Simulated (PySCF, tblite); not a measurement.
# C5H9BrN2Si: geometry, infrared bands and NMR shifts

Wanted: the infrared bands and NMR shifts of C5H9BrN2Si (`C/C=N\[C@H](CC#N)[SiH2]Br`), by calculation.

Programs: tblite 0.8.0 and PySCF 2.14.0, with density-fitted response routines of our own. Each step states its level of theory. These are calculated values for one molecule in the gas phase, unless marked as measured. Atoms are numbered from 0 throughout.

### 1 The starting structure

18 atoms, charge 0, multiplicity 1; geometry from: force field or distance geometry start.

Bonds of the start (Å): C0–C1 1.51, C1–N2 1.27, N2–C3 1.47, C3–C4 1.54, C4–C5 1.47, C5–N6 1.15, C3–Si7 1.92, Si7–Br8 2.21, C0–H9 1.08, C0–H10 1.09, C0–H11 1.10, C1–H12 1.09, C3–H13 1.10, C4–H14 1.09, C4–H15 1.09, Si7–H16 1.49, Si7–H17 1.49.

### 2 Optimising the geometry with GFN2-xTB

Job settings and geometry (Å):

```
{"job": {"kind": "relax", "xc": "GFN2-xTB", "basis": "xTB"}, "charge": 0, "multiplicity": 1}
C      2.369400    -0.684100     0.606500
C      1.916100     0.181100    -0.550300
N      0.737000     0.576200    -0.810000
C     -0.414900     0.241400     0.045300
C     -1.124100    -0.998500    -0.531500
C     -2.092400    -1.580300     0.402000
N     -2.842800    -2.025600     1.156900
Si    -1.532700     1.791500     0.169400
Br    -0.392200     3.423600     1.135700
H      3.165100    -1.333000     0.266200
H      2.747800    -0.039200     1.398100
H      1.554700    -1.311100     0.998800
H      2.725600     0.532200    -1.192400
H     -0.093500     0.039500     1.082600
H     -0.381500    -1.756200    -0.781800
H     -1.627100    -0.745700    -1.470100
H     -1.992600     2.214000    -1.182500
H     -2.730700     1.480600     0.998700
```

Launch:

```console
OMP_NUM_THREADS=1 python probes_run.py task.json out
```

The driver reads the jobs from task.json and runs them one after another.

Output:

```text
step      E/eV     max force
  0    -732.88298    1.445
  1    -732.91593    2.971
  2    -732.94591    1.260
  3    -732.97288    0.685
  4    -732.98726    0.427
  5    -733.00151    0.437
  6    -733.01097    0.158
  7    -733.01405    0.121
  8    -733.01824    0.187
  9    -733.02079    0.164
 10    -733.02320    0.104
 11    -733.02518    0.097
 12    -733.02727    0.129
 13    -733.02930    0.129
 14    -733.03124    0.098
 15    -733.03295    0.089
 16    -733.03457    0.091
 17    -733.03613    0.094
 18    -733.03744    0.092
 19    -733.03847    0.066
 20    -733.03939    0.070
 21    -733.04045    0.081
 22    -733.04186    0.118
 23    -733.04368    0.128
 24    -733.04576    0.101
 25    -733.04785    0.115
 26    -733.04978    0.099
 27    -733.05146    0.106
 28    -733.05297    0.116
 29    -733.05437    0.103
 30    -733.05572    0.088
 31    -733.05723    0.097
 32    -733.05905    0.113
 33    -733.06089    0.105
 34    -733.06220    0.075
 35    -733.06304    0.068
 36    -733.06383    0.078
 37    -733.06485    0.084
 38    -733.06610    0.092
 39    -733.06730    0.067
 40    -733.06820    0.069
 41    -733.06888    0.067
 42    -733.06958    0.067
 43    -733.07039    0.079
 44    -733.07120    0.093
 45    -733.07198    0.082
 46    -733.07280    0.065
 47    -733.07380    0.069
 48    -733.07500    0.072
 49    -733.07636    0.087
 50    -733.07802    0.099
 51    -733.08023    0.112
 52    -733.08332    0.140
 53    -733.08599    0.265
 54    -733.09012    0.171
 55    -733.09379    0.141
 56    -733.09721    0.111
 57    -733.09913    0.131
 58    -733.10259    0.230
 59    -733.10608    0.233
 60    -733.10957    0.263
 61    -733.10887    0.431
 62    -733.11346    0.144
 63    -733.11499    0.097
 64    -733.11910    0.117
 65    -733.12143    0.153
 66    -733.12415    0.169
 67    -733.12544    0.185
 68    -733.12679    0.076
 69    -733.12755    0.078
 70    -733.12839    0.059
 71    -733.12918    0.070
 72    -733.13039    0.070
 73    -733.13180    0.068
 74    -733.13363    0.089
 75    -733.13525    0.096
 76    -733.13639    0.081
 77    -733.13716    0.085
 78    -733.13787    0.087
 79    -733.13863    0.075
 80    -733.13949    0.073
 81    -733.14044    0.096
 82    -733.14125    0.078
 83    -733.14214    0.077
 84    -733.14310    0.073
 85    -733.14392    0.061
 86    -733.14455    0.045
 87    -733.14502    0.054
 88    -733.14542    0.053
 89    -733.14585    0.051
 90    -733.14639    0.053
 91    -733.14701    0.061
 92    -733.14759    0.050
 93    -733.14801    0.047
 94    -733.14833    0.050
 95    -733.14868    0.054
 96    -733.14912    0.057
 97    -733.14968    0.056
 98    -733.15026    0.072
 99    -733.15081    0.049
100    -733.15132    0.061
101    -733.15191    0.063
102    -733.15254    0.060
103    -733.15307    0.054
104    -733.15339    0.053
105    -733.15364    0.042
106    -733.15384    0.054
107    -733.15399    0.025
108    -733.15408    0.030
109    -733.15414    0.024
110    -733.15423    0.035
111    -733.15439    0.039
112    -733.15458    0.045
113    -733.15477    0.029
114    -733.15488    0.022
115    -733.15494    0.018
116    -733.15499    0.014
117    -733.15503    0.014
118    -733.15507    0.016
119    -733.15511    0.019
120    -733.15514    0.017
121    -733.15517    0.010
```

Relaxation path: (not every step is listed)

| step | energy from step 0 (eV) | largest force (eV/Å) |
| --- | --- | --- |
| 0 | 0.0000 | 1.4453 |
| 1 | -0.0330 | 2.9708 |
| 2 | -0.0629 | 1.2603 |
| 3 | -0.0899 | 0.6848 |
| 4 | -0.1043 | 0.4266 |
| 5 | -0.1185 | 0.4365 |
| 6 | -0.1280 | 0.1580 |
| 7 | -0.1311 | 0.1210 |
| 8 | -0.1353 | 0.1871 |
| 18 | -0.1545 | 0.0921 |
| 28 | -0.1700 | 0.1161 |
| 38 | -0.1831 | 0.0917 |
| 48 | -0.1920 | 0.0724 |
| 58 | -0.2196 | 0.2301 |
| 68 | -0.2438 | 0.0760 |
| 78 | -0.2549 | 0.0873 |
| 88 | -0.2624 | 0.0530 |
| 98 | -0.2673 | 0.0716 |
| 108 | -0.2711 | 0.0298 |
| 116 | -0.2720 | 0.0142 |
| 117 | -0.2721 | 0.0139 |
| 118 | -0.2721 | 0.0159 |
| 119 | -0.2721 | 0.0187 |
| 120 | -0.2722 | 0.0169 |
| 121 | -0.2722 | 0.0100 |

Close pairs (by a distance rule), those that changed most:

| bond | before (Å) | after (Å) | change (Å) |
| --- | --- | --- | --- |
| N2–C3 | 1.473 | 1.431 | -0.043 |
| Si7–H17 | 1.490 | 1.452 | -0.038 |
| Si7–H16 | 1.489 | 1.452 | -0.037 |
| C4–C5 | 1.465 | 1.436 | -0.030 |
| C0–C1 | 1.514 | 1.494 | -0.020 |
| C0–H11 | 1.100 | 1.088 | -0.012 |
| C1–N2 | 1.270 | 1.259 | -0.011 |
| C5–N6 | 1.154 | 1.144 | -0.010 |

The end geometry stands in the next job.

### 3 Harmonic vibrations with GFN2-xTB

Job settings and geometry (Å):

```
{"job": {"kind": "ir", "xc": "GFN2-xTB", "basis": "xTB"}, "charge": 0, "multiplicity": 1}
C      2.528310    -0.105991     0.700997
C      1.840635     0.100564    -0.608932
N      0.617243     0.052267    -0.904075
C     -0.436248    -0.198034     0.030791
C     -1.421910    -1.169975    -0.639485
C     -2.588574    -1.375315     0.171612
N     -3.503024    -1.515705     0.843731
Si    -1.256479     1.508167     0.313551
Br     0.229148     2.748599     1.387512
H      3.491854    -0.582519     0.537997
H      2.703759     0.864246     1.167064
H      1.941012    -0.711313     1.388578
H      2.493060     0.345153    -1.442801
H     -0.104010    -0.635560     0.986566
H     -0.931753    -2.135520    -0.805499
H     -1.719828    -0.772472    -1.613686
H     -1.481143     2.164201    -0.962701
H     -2.410811     1.425525     1.190471
```

Output:

```text
mode    cm-1     km/mol
  1      32.6      8.80
  2      46.3      1.91
  3      60.6      9.39
  4      92.3      3.47
  5     103.8      6.17
  6     120.4      2.42
  7     179.4     13.37
  8     194.8      6.62
  9     263.5      3.98
 10     334.7      3.16
 11     382.2      3.97
 12     444.5     18.08
 13     464.9     36.73
 14     489.9     72.48
 15     525.5     10.73
 16     590.7      7.90
 17     602.6      7.42
 18     695.9     11.71
 19     725.2    452.37
 20     745.7    233.53
 21     817.1      1.48
 22     920.3     12.39
 23     958.6      3.13
 24     999.2      1.58
 25    1008.0     14.21
 26    1039.2     43.67
 27    1068.5      5.63
 28    1090.3     10.65
 29    1107.8     19.34
 30    1217.3      9.08
 31    1257.2      1.73
 32    1298.5     12.61
 33    1337.1      5.91
 34    1384.7     40.68
 35    1438.5     13.05
 36    1459.4     15.82
 37    1475.1      9.64
 38    1734.8     94.68
 39    2366.2    256.70
 40    2375.6    117.49
 41    2410.3    235.21
 42    2818.3     61.96
 43    2938.5     11.99
 44    2966.6      7.00
 45    2999.9     22.17
 46    3003.5      7.24
 47    3031.3     26.80
 48    3040.2     22.82
```

Which atoms move in the most intense modes:

| cm⁻¹ | km/mol | atoms |
| --- | --- | --- |
| 490 | 72.5 | H17 26 %, H16 24 %, Si7 22 %, N2 16 % |
| 725 | 452.4 | H17 45 %, H16 35 %, Si7 15 % |
| 746 | 233.5 | H16 49 %, H17 46 % |
| 1735 | 94.7 | C1 55 %, N2 43 % |
| 2366 | 256.7 | H16 74 %, H17 22 % |
| 2376 | 117.5 | H17 74 %, H16 23 % |
| 2410 | 235.2 | C5 59 %, N6 39 % |
| 2818 | 62.0 | H13 93 % |

### 4 Nuclear shieldings: PBE0/pcSseg-1

Same as in step 3 but for these lines:

```diff
@@ -1,2 +1,2 @@
-{"job": {"kind": "ir", "xc": "GFN2-xTB", "basis": "xTB"}, "charge": 0, "multiplicity": 1}
+{"job": {"kind": "nmr", "xc": "PBE0", "basis": "pcSseg-1"}, "charge": 0, "multiplicity": 1}
 C      2.528310    -0.105991     0.700997
```

Level: GIAO PBE0/pcSseg-1 NMR shielding, non-relativistic, gas phase.

Output:

```text
coarse grid: 72136 points
cycle   1  E = -3167.9291975240  dE = -9.558e-02  |g| = 8.356e-01  |ddm| = 4.018e+00
cycle   2  E = -3167.8017847498  dE =  1.274e-01  |g| = 9.840e-01  |ddm| = 1.333e+00
cycle   3  E = -3167.9588023496  dE = -1.570e-01  |g| = 4.586e-01  |ddm| = 1.044e+00
cycle   4  E = -3168.0010614573  dE = -4.226e-02  |g| = 8.000e-02  |ddm| = 3.027e-01
cycle   5  E = -3168.0020639215  dE = -1.002e-03  |g| = 3.844e-02  |ddm| = 8.742e-02
cycle   6  E = -3168.0023603137  dE = -2.964e-04  |g| = 9.431e-03  |ddm| = 3.672e-02
cycle   7  E = -3168.0023819161  dE = -2.160e-05  |g| = 1.815e-03  |ddm| = 9.286e-03
cycle   8  E = -3168.0023825303  dE = -6.142e-07  |g| = 4.649e-04  |ddm| = 2.014e-03
final grid: 151376 points
cycle   9  E = -3168.0024035816  dE = -4.909e-09  |g| = 7.192e-04  |ddm| = 2.383e-03
cycle  10  E = -3168.0024032888  dE =  2.927e-07  |g| = 1.374e-03  |ddm| = 1.699e-03
cycle  11  E = -3168.0024036762  dE = -3.874e-07  |g| = 2.380e-04  |ddm| = 1.067e-03
cycle  12  E = -3168.0024036871  dE = -1.093e-08  |g| = 1.877e-05  |ddm| = 1.971e-04
cycle  13  E = -3168.0024036872  dE = -6.412e-11  |g| = 6.940e-06  |ddm| = 2.101e-05
converged SCF energy = -3168.0024036872

GIAO shielding tensors (ppm)
atom      isotropic    diamagn.    paramagn.     s11        s22        s33       span
  0 C      167.284     253.132     -85.848    141.093    177.264    183.494     42.402
  1 C       18.270     253.028    -234.758    -86.291     14.994    126.105    212.397
  2 N     -104.516     331.632    -436.148   -421.748   -126.245    234.447    656.196
  3 C      131.650     252.258    -120.608    106.251    141.578    147.121     40.870
  4 C      165.361     247.317     -81.956    146.896    166.134    183.052     36.156
  5 C       64.180     261.028    -196.848    -51.923    -47.273    291.736    343.659
  6 N      -38.502     339.401    -377.903   -207.949   -201.002    293.446    501.395
  7 Si     357.313     879.532    -522.220    301.167    371.004    399.767     98.600
  8 Br    2797.116    3126.773    -329.657   2620.329   2882.586   2888.432    268.103
  9 H       29.950      28.633       1.317     26.393     27.107     36.349      9.956
 10 H       29.618      30.431      -0.814     23.621     30.657     34.575     10.954
 11 H       29.292      32.783      -3.491     25.223     30.447     32.207      6.985
 12 H       23.739      30.844      -7.105     20.386     24.855     25.976      5.590
 13 H       27.497      34.757      -7.260     24.567     28.543     29.383      4.817
 14 H       29.135      28.381       0.754     24.128     27.882     35.394     11.266
 15 H       28.848      28.683       0.164     25.466     27.263     33.814      8.348
 16 H       26.655      28.902      -2.247     21.836     25.627     32.501     10.666
 17 H       25.878      29.556      -3.678     20.453     25.659     31.523     11.070
```

It took 70 s on 1 thread of Arm Neoverse V1, shared host; peak memory 1.1 GiB.

Shifts follow as δ = σ(reference) − σ, with reference shieldings (ppm) from runs at the same level and on the same kind of geometry: 1H TMS 31.72, 13C TMS 186.9, 29Si TMS 349.2, 15N NH3 267.7, 79Br HBr 2622. The references are single molecules in the gas phase, so shifts against H2O, NH3, PH3, H3PO4 or CFCl3 are not on the usual liquid scales and can be off by tens of ppm. Atoms listed in one row are averaged.

| atoms | environment | σ (ppm) | δ (ppm) | δ scaled to CDCl3 |
| --- | --- | --- | --- | --- |
| C1 | C=N carbon | 18.3 | 168.7 | 162.7 |
| C5 | nitrile carbon | 64.2 | 122.7 | 117.9 |
| C3 | sp3 CH bonded to N and Si | 131.7 | 55.3 | 52.0 |
| C4 | sp3 CH2 α to a nitrile | 165.4 | 21.6 | 19.1 |
| C0 | methyl carbon | 167.3 | 19.6 | 17.3 |
| H12 | hydrogen on a C=N carbon | 23.74 | 7.98 | 7.63 |
| H17 | hydrogen on a silicon bonded to C, Br | 25.88 | 5.84 | – |
| H16 | hydrogen on a silicon bonded to C, Br | 26.65 | 5.06 | – |
| H13 | hydrogen on an sp3 CH bonded to N and Si | 27.50 | 4.22 | 4.08 |
| H15 | hydrogen on an sp3 CH2 α to a nitrile | 28.85 | 2.87 | 2.81 |
| H14 | hydrogen on an sp3 CH2 α to a nitrile | 29.13 | 2.58 | 2.54 |
| H9, H10, H11 | hydrogen on a methyl carbon | 29.62 | 2.10 | 2.08 |
| N2 | imine nitrogen | -104.5 | 372.2 | – |
| N6 | nitrile nitrogen | -38.5 | 306.2 | – |
| Si7 | silicon bonded to C, Br, 2 H | 357.3 | -8.2 | – |
| Br8 | bromine bonded to Si | 2797 | -175 | – |

The scaled column applies a straight-line fit of computed shieldings to shifts measured in CDCl3, with any fitted terms for Cl, Br or S neighbours (root-mean-square error 0.16 ppm for H, 1.9 ppm for C).

The run also stored atomic charges by several schemes (e):

| atoms | Mulliken | IAO | Hirshfeld | ESP fit |
| --- | --- | --- | --- | --- |
| C0 | -0.28 | -0.46 | -0.12 | -0.72 |
| C1 | 0.02 | 0.04 | 0.05 | 0.58 |
| N2 | -0.41 | -0.30 | -0.15 | -0.81 |
| C3 | -0.34 | -0.26 | -0.06 | 0.53 |
| C4 | -0.12 | -0.30 | -0.05 | -0.26 |
| C5 | 0.02 | 0.13 | 0.09 | 0.33 |
| N6 | -0.24 | -0.24 | -0.22 | -0.46 |
| Si7 | 0.76 | 0.73 | 0.33 | -0.02 |
| Br8 | -0.37 | -0.27 | -0.10 | -0.13 |

Mayer bond orders: C0–C1 1.04, C1–N2 1.95, N2–C3 0.95, C3–C4 0.99, C4–C5 1.00, C5–N6 3.04, C3–Si7 0.83, Si7–Br8 0.92.

The fields below are evaluated on a grid from the run's orbitals.

Frontier orbitals at PBE0/pcSseg-1, with the share of their density that lies nearest to each atom:

| orbital | energy (eV) | lies on |
| --- | --- | --- |
| HOMO | -7.57 | N2 61 %; H12, H13 about 7 % each; C0, C1, C3 about 6 % each |
| LUMO | -0.67 | C1 27 %; N2 20 %; Si7 10 % |

ELF in a plane through or near 6 of the atoms.

Ten even steps from '0' (0.00) to '9' (1.00):
```
0000000000000000000000000000
0000000000023320000000000000
0000000001367764000000000000
0000000013677885100000000000
0000000025736275115730000000
0000000026826275399994000000
0000000002787773399995000000
0000049950043331199950000000
0000079996000157632000000000
0000027985201576500344441000
0000478483502886415577663000
0001999955400675457538764100
0000999942100001347567542000
0000177300000004851354320000
0000000000000007950001000000
0000000000000001210000000000
0000000000000000000000000000
0000000000000000000000000000
0000000000000000000000000000
0000000000000000000000000000
```
The map spans 12.4 Å across and 11.1 Å up, centred on the molecule. Atoms in the plane (x, y in Å): C0 (-2.5, -0.3), C5 (2.7, -0.9), Br8 (-0.7, 2.9), H9 (-3.4, -0.9), H10 (-2.9, 0.7), H17 (2.1, 2.0).

log10 of the density (e/Å³) in the same plane.

Ten even steps from '0' (-4.0) to '9' (1.7):
```
0000000000112110000000000000
0000000012333332100000000000
0000000123455544311100000000
0000000234566665432211000000
0000001245689865444332100000
0000001345689866566543210000
0000122344566666667653210000
0000234554455556666543210000
0001345665444566655444332100
0002346776545666655555543200
0012456797655677656676654310
0012467776645566667987654310
0002456655444445566666553210
0001234433322334555555442100
0000112222111234444333321000
0000000000000122332221100000
0000000000000001111000000000
0000000000000000000000000000
0000000000000000000000000000
0000000000000000000000000000
```
The map spans 12.4 Å across and 11.1 Å up, centred on the molecule. Atoms in the plane (x, y in Å): C0 (-2.5, -0.3), C5 (2.7, -0.9), Br8 (-0.7, 2.9), H9 (-3.4, -0.9), H10 (-2.9, 0.7), H17 (2.1, 2.0).

On the surface of density 0.002 e/bohr³ the electrostatic potential runs from -1.65 V near N6 to 1.39 V near H15.

### 5 Summary of results

```
                                                              quantity                                         value
                             strongest single infrared mode (GFN2-xTB)                          725 cm⁻¹, 452 km/mol
                                          zero-point energy (GFN2-xTB)                                 81.0 kcal/mol
                                13C shifts against TMS (PBE0/pcSseg-1)            168.7, 122.7, 55.3, 21.6, 19.6 ppm
1H shifts against TMS (PBE0/pcSseg-1, means over atoms taken as alike)  7.98, 5.84, 5.06, 4.22, 2.87, 2.58, 2.10 ppm
                                15N shifts against NH3 (PBE0/pcSseg-1)                              372.2, 306.2 ppm
                               29Si shifts against TMS (PBE0/pcSseg-1)                                      -8.2 ppm
                               79Br shifts against HBr (PBE0/pcSseg-1)                                      -175 ppm
                                 surface potential, least and greatest                            -1.65 V and 1.39 V
```

Over 121 steps the energy fell by 0.272 eV; of the close pairs, N2–C3 changed most, 1.473 to 1.431 Å. No mode is imaginary among the 48: a minimum at this level. The strongest single mode, at 725 cm⁻¹, moves mainly H17 and H16. GFN2-xTB is a fitted tight-binding method: band positions and strengths are rough. Its intensities can rank the bands wrongly. At PBE0/pcSseg-1: The largest span, 656 ppm, is at N2, where the paramagnetic term is -436 ppm. At PBE0/pcSseg-1, counted by nearest atom on the grid, the HOMO lies on N2 61 %; H12, H13 about 7 % each, the LUMO on C1 27 %; N2 20 %. Spin-orbit coupling is left out, which matters for shieldings and couplings at and beside the heavy atoms.
